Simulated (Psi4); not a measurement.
# HF/STO-3G run of CH6Sn (SMILES [CH3][SnH3])

What is the energy change on altering one bond length of CH6Sn at HF/STO-3G? 

Program for the calculation: Psi4 1.11.

6 further runs of the same task are left out: 4 that didn't finish, 2 set aside as unsound or not needed.

## Step 1: The system as given

CH6Sn: 8 atoms, total charge 0, spin state singlet. As SMILES, `[CH3][SnH3]`. The coordinates come from a PBE0-D4/def2-TZVP relaxation.

Bond lengths: C1–Sn2 2.140 Å, C1–H3 1.090 Å, C1–H4 1.090 Å, C1–H5 1.090 Å, Sn2–H6 1.709 Å, Sn2–H7 1.709 Å, Sn2–H8 1.709 Å. Some angles: C1–Sn2–H6 110.1°, C1–Sn2–H7 110.1°, C1–Sn2–H8 110.1°, Sn2–C1–H3 110.0°, Sn2–C1–H4 110.0°, Sn2–C1–H5 110.0°, H6–Sn2–H7 108.8°, H6–Sn2–H8 108.8°, H7–Sn2–H8 108.8°, H3–C1–H4 109.0°.

## Step 2: Energy and gradient at HF/STO-3G

ch6sn.xyz reads:

```xyz
8
CH6Sn
C      1.094500     0.367400    -0.110600
Sn    -0.919400    -0.329100     0.082100
H      1.300500     0.627700    -1.148800
H      1.789300    -0.411200     0.204000
H      1.244600     1.249200     0.512300
H     -2.012000     0.886800    -0.417500
H     -1.156700    -1.716400    -0.887800
H     -1.248700    -0.731500     1.710400
```

calc.py reads:

```python
import psi4

psi4.set_memory(1600000000)
psi4.set_num_threads(1)
psi4.set_output_file('psi4.out', False)

with open('ch6sn.xyz') as f:
    atoms = ''.join(f.readlines()[2:])
mol = psi4.geometry('0 1\n' + atoms + 'symmetry c1\nno_reorient\nno_com')

options = {'basis': 'STO-3G', 'puream': True, 'e_convergence': 1e-09, 'd_convergence': 1e-08, 'scf_type': 'pk'}
psi4.set_options(options)

result, w = psi4.gradient("hf", return_wfn=True)
print('gradient / Eh bohr^-1')
print(result.np.round(6))
print(f'energy = {w.energy():.10f} Eh')
```

On the command line:

```bash
$ python calc.py
```

psi4.out:

```text
[...]
  Running in c1 symmetry.
[...]
  Nuclear repulsion =  164.433458434361711
[...]
  Multiplicity = 1
[...]
  Nalpha       = 31
  Nbeta        = 31
[...]
    Number of basis functions: 38
[...]
   @RHF iter   1: -6003.97904957623541   -3.97809e+00   1.25604e-02 ADIIS/DIIS
[...]
   @RHF iter   8: -6004.20330963274682   -1.72804e-11   9.66995e-09 DIIS
[...]
    Orbital Energies [Eh]
    ---------------------
    Doubly Occupied:
       1A   -1029.881350     2A   -153.512730     3A   -145.342301
       4A   -145.342301     5A   -145.342293     6A    -29.587601
       7A    -26.569679     8A    -26.569679     9A    -26.569631
      10A    -18.171950    11A    -18.171950    12A    -18.171402
      13A    -18.171382    14A    -18.171382    15A    -10.976527
      16A     -4.794108    17A     -3.546376    18A     -3.546376
      19A     -3.546062    20A     -0.899172    21A     -0.874111
      22A     -0.874110    23A     -0.866360    24A     -0.866360
      25A     -0.846405    26A     -0.547812    27A     -0.507632
      28A     -0.507613    29A     -0.370405    30A     -0.370401
      31A     -0.344227
[...]
  @RHF Final Energy: -6004.20330963274682
   => Energetics <=
    Nuclear Repulsion Energy =            164.4334584343617109
    One-Electron Energy =               -8629.5541652047049865
    Two-Electron Energy =                2460.9173971375971632
    Total Energy =                      -6004.2033096327468229
[...]
 Multipole Moments:
 ------------------------------------------------------------------------------------
     Multipole            Electronic (a.u.)      Nuclear  (a.u.)        Total (a.u.)
 ------------------------------------------------------------------------------------
 L = 1.  Multiply by 2.5417464519 to convert [e a0] to [Debye]
 Dipole X            :         74.6094515          -74.6177258           -0.0082743
 Dipole Y            :         27.1071371          -27.1100110           -0.0028739
 Dipole Z            :         -6.4507749            6.4515250            0.0007501
 Magnitude           :                                                    0.0087912
[...]
  -Total Gradient:
     Atom            X                  Y                   Z
    ------   -----------------  -----------------  -----------------
       1        0.014140281623     0.004835913917    -0.001332635225
       2        0.019599091387     0.006766996446    -0.001883996755
       3       -0.003209494641     0.000568923593    -0.008750927256
       4        0.001110154068    -0.008641939751     0.003255370901
       5       -0.003705414093     0.006120397306     0.006034479094
       6       -0.017521337904     0.018188628042    -0.007516790769
       7       -0.004506499311    -0.021408210723    -0.014660455771
       8       -0.005906782669    -0.006430709264     0.024854955889
[...]
```

The script printed:

```text
gradient / Eh bohr^-1
[[ 0.01414   0.004836 -0.001333]
 [ 0.019599  0.006767 -0.001884]
 [-0.003209  0.000569 -0.008751]
 [ 0.00111  -0.008642  0.003255]
 [-0.003705  0.00612   0.006034]
 [-0.017521  0.018189 -0.007517]
 [-0.004506 -0.021408 -0.01466 ]
 [-0.005907 -0.006431  0.024855]]
energy = -6004.2033096327 Eh
```

It took 2.2 s on 1 thread of Intel Xeon Platinum 8488C (Sapphire Rapids), shared host; peak memory 0.19 GiB.

## Step 3: The distorted shape

job.dat reads:

```
memory 1600 mb

molecule mol {
  C      1.063595     0.328349     0.045154
  Sn    -0.950305    -0.368151     0.237854
  H      1.300500     0.627700    -1.148800
  H      1.758395    -0.450251     0.359754
  H      1.213695     1.210149     0.668054
  H     -2.042905     0.847749    -0.261746
  H     -1.187605    -1.755451    -0.732046
  H     -1.279605    -0.770551     1.866154
  units angstrom
  symmetry c1
}

set {
  puream        true
  e_convergence 1e-09
  d_convergence 1e-08
  scf_type      pk
}

e_tot, wfn = gradient("hf/STO-3G", return_wfn=True)
oeprop(wfn, "MAYER_INDICES", "QUADRUPOLE", "LOWDIN_CHARGES", title="HF")
```

On the command line:

```bash
$ psi4 job.dat job.out -n 1
```

job.out:

```text
[...]
  Running in c1 symmetry.
[...]
  Nuclear repulsion =  163.613096028231439
[...]
  Multiplicity = 1
[...]
  Nalpha       = 31
  Nbeta        = 31
[...]
    Number of basis functions: 38
[...]
   @RHF iter   1: -6003.95703365766440   -4.06165e+00   1.26295e-02 DIIS/ADIIS
[...]
   @RHF iter   9: -6004.18372678899505    0.00000e+00   7.41516e-10 DIIS
[...]
  @RHF Final Energy: -6004.18372678899505
   => Energetics <=
    Nuclear Repulsion Energy =            163.6130960282314390
    One-Electron Energy =               -8627.9522828469107480
    Two-Electron Energy =                2460.1554600296840363
    Total Energy =                      -6004.1837267889950454
[...]
  -Total Gradient:
     Atom            X                  Y                   Z
    ------   -----------------  -----------------  -----------------
       1       -0.001383520341    -0.016801290480     0.087790104446
       2        0.020683060434     0.006869987124    -0.000523182949
       3        0.014904336839     0.023853222065    -0.102166455824
       4       -0.001234393022    -0.007876868201     0.005184067512
       5       -0.004962592398     0.003571983163     0.007347459303
       6       -0.017467754040     0.018217037166    -0.007627713004
       7       -0.004460574537    -0.021363785069    -0.014767536906
       8       -0.006078562974    -0.006470285766     0.024763257420
[...]
 Multipole Moments:
 ------------------------------------------------------------------------------------
     Multipole            Electronic (a.u.)      Nuclear  (a.u.)        Total (a.u.)
 ------------------------------------------------------------------------------------
 L = 1.  Multiply by 2.5417464519 to convert [e a0] to [Debye]
 Dipole X            :         -7.9727289            7.9577410           -0.0149879
 Dipole Y            :         -2.7926186            2.7815570           -0.0110617
 Dipole Z            :          0.9524675           -0.9195003            0.0329671
 Magnitude           :                                                    0.0378659
 L = 2.  Multiply by 1.3450342976 to convert [e a0^2] to [Debye ang]
 Quadrupole XX       :       -161.9333823          136.0536113          -25.8797709
 Quadrupole XY       :        -40.8016754           40.5605839           -0.2410915
[...]
```

Wall time 2.1 s (1 thread of Intel Xeon Platinum 8488C (Sapphire Rapids), shared host); peak memory 0.19 GiB.

## Step 4: Results

At HF/STO-3G:

| quantity | value |
| --- | --- |
| first shape: total energy | -6004.20331 Eh |
| first shape: dipole moment | 0.02 D |
| first shape: HOMO energy | -9.37 eV |
| first shape: LUMO energy | 11.98 eV |
| first shape: HOMO–LUMO gap | 21.35 eV |
| first shape: largest force on an atom | 1.355 eV/Å |
| distorted shape: total energy | -6004.18373 Eh |
| distorted shape: dipole moment | 0.10 D |
| distorted shape: HOMO energy | -9.30 eV |
| distorted shape: LUMO energy | 11.89 eV |
| distorted shape: HOMO–LUMO gap | 21.19 eV |
| distorted shape: largest force on an atom | 5.449 eV/Å |
| energy change with the C1–H3 bond stretched from 1.090 to 1.253 Å | 0.533 eV |

With the C1–H3 bond stretched from 1.090 to 1.253 Å the energy rises by 0.53 eV (51.4 kJ/mol). The first shape isn't relaxed at this level, so the change isn't measured from a minimum. The minimal basis adds a large error of its own. The largest force (first shape) is 1.35 eV/Å: the shape isn't a stationary point for this species at this level. Relativity is left out (first shape) although the molecule holds a heavy atom. Relativity is left out (distorted shape) although the molecule holds a heavy atom.
